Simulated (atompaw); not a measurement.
**Pseudopotential generation for arsenic: PAW (atompaw), LDA (PW92)**

Task: generate the file, and judge it by its logarithmic derivatives, its ghosts and its cutoff.

Program: atompaw 4.2.0.5. Reference atom: LDA (PW92), scalar-relativistic, spherical and spin-unpolarised. All values are calculated.

**1. The atom and the settings**

The settings as typed:

```json
{"element": "arsenic (As, Z = 33)", "type": "PAW", "frozen core": "[Ar] 3d10", "valence charge": "5", "reference configuration": "4s2 4p0 (charge +3)", "partial waves": "4s (bound): rc 1.90 bohr; 4s channel at -1.3 Ry: rc 1.35 bohr; 4p (bound, empty): rc 1.90 bohr; 4p channel at -1.85 Ry: rc 1.90 bohr; 4d channel at 0.25 Ry: rc 1.70 bohr", "local potential": "troulliermartins scheme with l = 3 at -0.5 Ry, radius 1.90 bohr", "core correction": "smooth core density matched at 1.40 bohr", "augmentation charge": "besselshape compensation charge, radius 1.45 bohr; PAW radius 1.90 bohr; waves and projectors: custom rrkj gramschmidtortho"}
```

**2. The generation run**

Contents of As.input:

```
As 33
LDA-PW scalarrelativistic loggrid 1500 logderivrange -5 5 251
4 4 3 0 0 0
4 1 0
0 0 0
c
c
c
v
c
c
v
c
2
1.90 1.45 1.90 1.40
y
-1.3
n
y
-1.85
n
y
0.25
n
custom rrkj gramschmidtortho besselshape
3 -0.5 troulliermartins
1.90
1.35
1.90
1.90
1.70
PWSCFOUT
UPFDX 0.0125d0 UPFXMIN -7.d0 UPFZMESH 33.d0
END
```

On the command line:

```sh
$ atompaw < As.input > As.log
```

The output, the file As (summary file):

```text
 Completed calculations for As (AE)

 Exchange-correlation type: LDA, Perdew-Wang correlation

 Radial integration grid is logarithmic 
 r0 =   2.5579037E-04 h =   8.4410822E-03   n =      1500 rmax =   8.0000000E+01

 Scalar relativistic calculation

 AEatom converged in  29 iterations
   nz     =  33.00
   delta  =       4.292165339189E-17

 All Electron Orbital energies:         
  n  l      occupancy      energy
  1  0      2.0000000E+00 -8.6243837E+02
  2  0      2.0000000E+00 -1.1165079E+02
  3  0      2.0000000E+00 -1.6466927E+01
  4  0      2.0000000E+00 -3.2971953E+00
  2  1      6.0000000E+00 -9.8326040E+01
  3  1      6.0000000E+00 -1.2343590E+01
  4  1      0.0000000E+00 -2.4437170E+00
  3  2      1.0000000E+01 -5.5327256E+00

 Total energy
   Total                    :    -4511.42686652547309

 ---
 Completed calculations for As (SC)

 Exchange-correlation type: LDA, Perdew-Wang correlation

 Radial integration grid is logarithmic 
 r0 =   2.5579037E-04 h =   8.4410822E-03   n =      1500 rmax =   8.0000000E+01

 Scalar relativistic calculation

 SCatom converged in   2 iterations
   nz     =  33.00
   delta  =       7.383111395282E-17

 Valence Electron Orbital energies:         
  n  l      occupancy      energy
   4  0      2.0000000E+00 -3.2971953E+00
   4  1      0.0000000E+00 -2.4437170E+00

 Total energy
   Total                    :    -4511.42686652415250
   Valence                  :     -165.51652663206255

 PAW parameters: 
       lmax =            2
         rc =    1.9012202276975163     
        irc =         1057
   rc_shape =    1.4511256307929303     
    rc_vloc =    1.9012202276975163     
    rc_core =    1.4029387875095733     
   Vloc: Norm-conserving Troullier-Martins with l= 3;e=  -5.0000E-01
   Projector type: RRKJ pseudization + Gram-Schmidt ortho.
   Bessel compensation charge shape zeroed at   1.4511E+00

 Number of basis functions     5
 No.   n  nodes  l      Energy         Cp coeff         Occ
  1    4    3    0   -0.3297195E+01  0.1000000E+01  0.2000000E+01
  2  999    4    0   -0.1300000E+01 -0.5683484E-01  0.0000000E+00
  3    4    2    1   -0.2443717E+01  0.1000000E+01  0.0000000E+00
  4  999    3    1   -0.1850000E+01  0.1543759E-02  0.0000000E+00
  5  999    1    2    0.2500000E+00  0.1000000E+01  0.0000000E+00

 Eigenvalues of overlap operator (in the basis of projectors):
    1        3.44103754E-02
    2        3.05070616E-01
    3        6.44872224E-01
    4        2.45893545E+00
    5        4.46144765E+00

 Orbital leakage outside PAW augmentation regions
   orb  is_core?  %out_of_sphere
   1 0    T           0.00
   2 0    T           0.00
   3 0    T           0.01
   4 0    F          35.41
   2 1    T           0.00
   3 1    T           0.04
   4 1    F          51.67
   3 2    T           0.61

 Summary of PAW energies
   Total valence energy     :   -165.51654387377937
   Smooth energy            :     30.59684711457835
   One center               :   -196.11339098835771
   Smooth kinetic           :      2.20280064891526
   Vloc energy              :     -0.18523261784416
   Smooth exch-corr         :     -7.20648586521975
   One-center xc            :   -151.96767756563969
```

Wall time 4.6 s (1 thread of Intel Xeon Platinum 8259CL at 2.50GHz, shared host).

Partial waves on a coarse radial grid (AE all-electron, PS pseudo):

```csv
r (bohr),4p AE,4p PS,4s AE,4s PS
0.073,0.1989,0.0047,0.0851,0.0838
0.146,0.1836,0.0186,0.2631,0.1667
0.219,-0.0090,0.0414,0.0790,0.2480
0.292,-0.2057,0.0724,-0.1826,0.3269
0.365,-0.3309,0.1106,-0.3642,0.4026
0.438,-0.3737,0.1550,-0.4295,0.4744
0.512,-0.3482,0.2051,-0.3948,0.5426
0.585,-0.2762,0.2581,-0.2931,0.6048
0.658,-0.1763,0.3134,-0.1537,0.6617
0.731,-0.0624,0.3696,0.0013,0.7127
0.804,0.0555,0.4254,0.1566,0.7578
0.877,0.1709,0.4797,0.3026,0.7968
0.950,0.2795,0.5313,0.4337,0.8295
1.023,0.3786,0.5793,0.5470,0.8561
1.096,0.4669,0.6232,0.6415,0.8766
1.169,0.5438,0.6623,0.7175,0.8913
1.242,0.6091,0.6964,0.7760,0.9003
1.315,0.6633,0.7253,0.8185,0.9039
1.388,0.7069,0.7489,0.8466,0.9025
1.462,0.7409,0.7676,0.8620,0.8962
1.535,0.7654,0.7811,0.8662,0.8856
1.608,0.7816,0.7898,0.8611,0.8708
1.681,0.7903,0.7939,0.8482,0.8522
1.754,0.7925,0.7936,0.8289,0.8300
1.827,0.7889,0.7891,0.8044,0.8045
1.900,0.7804,0.7804,0.7758,0.7758
```

**3. Logarithmic derivatives**

Taken from the files of the generation run. The phase is arctan(r·u′/u) with u = r·R, unwrapped, with energies in Ry. A pole is an energy at which the radial function vanishes at the test radius. The pseudo phase is shifted by a multiple of π to meet the all-electron one at the reference energy. Levels narrower than the energy grid can be missing from the poles. The last column is the largest difference on the grid between −1 and +1 Ry.

| channel | radius (bohr) | reference (Ry) | poles AE | poles PS | window around the reference with phases within 0.05 rad (Ry) | largest difference near zero (rad) |
| --- | --- | --- | --- | --- | --- | --- |
| s | 1.90 | -3.30 | -0.50 | -0.50 | below 2.9 | 0.003 |
| p | 1.90 | -2.44 | 1.16 | 1.14 | below 4.6 | 0.001 |
| d | 1.90 | 0.25 | 3.93 | 3.33 | -4.4 to 3.8 | 0.033 |

Phases (rad) along the scan:

```csv
E (Ry),d AE,d PS,p AE,p PS
-5.00,1.358,1.276,1.148,1.148
-4.52,1.305,1.253,1.078,1.078
-4.04,1.267,1.226,0.971,0.971
-3.56,1.227,1.191,0.789,0.789
-3.08,1.180,1.146,0.450,0.449
-2.60,1.117,1.084,-0.136,-0.136
-2.12,1.029,0.995,-0.728,-0.728
-1.64,0.891,0.856,-1.075,-1.075
-1.16,0.656,0.621,-1.262,-1.262
-0.68,0.239,0.212,-1.373,-1.373
-0.20,-0.348,-0.356,-1.447,-1.447
0.28,-0.826,-0.826,-1.501,-1.501
0.76,-1.101,-1.105,-1.542,-1.543
1.24,-1.259,-1.268,-1.576,-1.578
1.72,-1.359,-1.374,-1.606,-1.608
2.20,-1.428,-1.449,-1.633,-1.637
2.68,-1.479,-1.506,-1.659,-1.665
3.16,-1.520,-1.555,-1.686,-1.695
3.64,-1.553,-1.598,-1.713,-1.729
4.12,-1.582,-1.641,-1.744,-1.771
4.60,-1.609,-1.688,-1.779,-1.827
```

**4. Cutoff and ghost test in a Bessel basis**

A separate test, outside the generator: the pseudo-atom's Hamiltonian at the reference potential is diagonalised in spherical Bessel functions j_l(qr) that vanish at 20 bohr, with q² up to the cutoff.

All-electron valence levels (Ry): 4s -3.2972, 4p -2.4437. The lowest levels of each channel (Ry) by cutoff; the last column sums, over occupied levels, occupation times the distance from the level at 400 Ry. A positive value at high cutoff is not a bound level.

```csv
cutoff (Ry),s #1,p #1,d #1,f #1,Σ f·Δε (mRy)
6,-3.2957,-2.4067,-1.3114,-0.6519,3.1
8,-3.2969,-2.4296,-1.3325,-0.6562,0.7
10,-3.2969,-2.4383,-1.3351,-0.6588,0.7
12,-3.2969,-2.4414,-1.3354,-0.6604,0.7
400,-3.2973,-2.4438,-1.3365,-0.6637,0.0
```

The sum stays within 10 mRy from 6 Ry or less and within 1 mRy from 8 Ry. The sum leaves out empty levels, which can need more. Ghost test: no level below the all-electron spectrum of its channel (s, p, d, f tested).

**5. Summary of results**

```
                                                quantity                  value
               cutoffs for 10 and 1 mRy, occupied levels  6 Ry or less and 8 Ry
                                            bound ghosts             none found
largest phase difference near zero energy, channels read              0.033 rad
         lowest eigenvalue of the overlap (Bessel basis)              0.025 (s)
        share of valence orbitals outside the PAW sphere       4s 35 %, 4p 52 %
                                                UPF file                written
```

In words: It counts as soft on the atom at that tolerance, with 6 Ry or less needed at the looser tolerance. That counts occupied waves only; other projectors can need more. It is free of bound ghosts as far as tested. Of the channels read, d scatters worst near zero energy, by up to 0.03 rad. These are tests on the free atom; a crystal test is still owed.
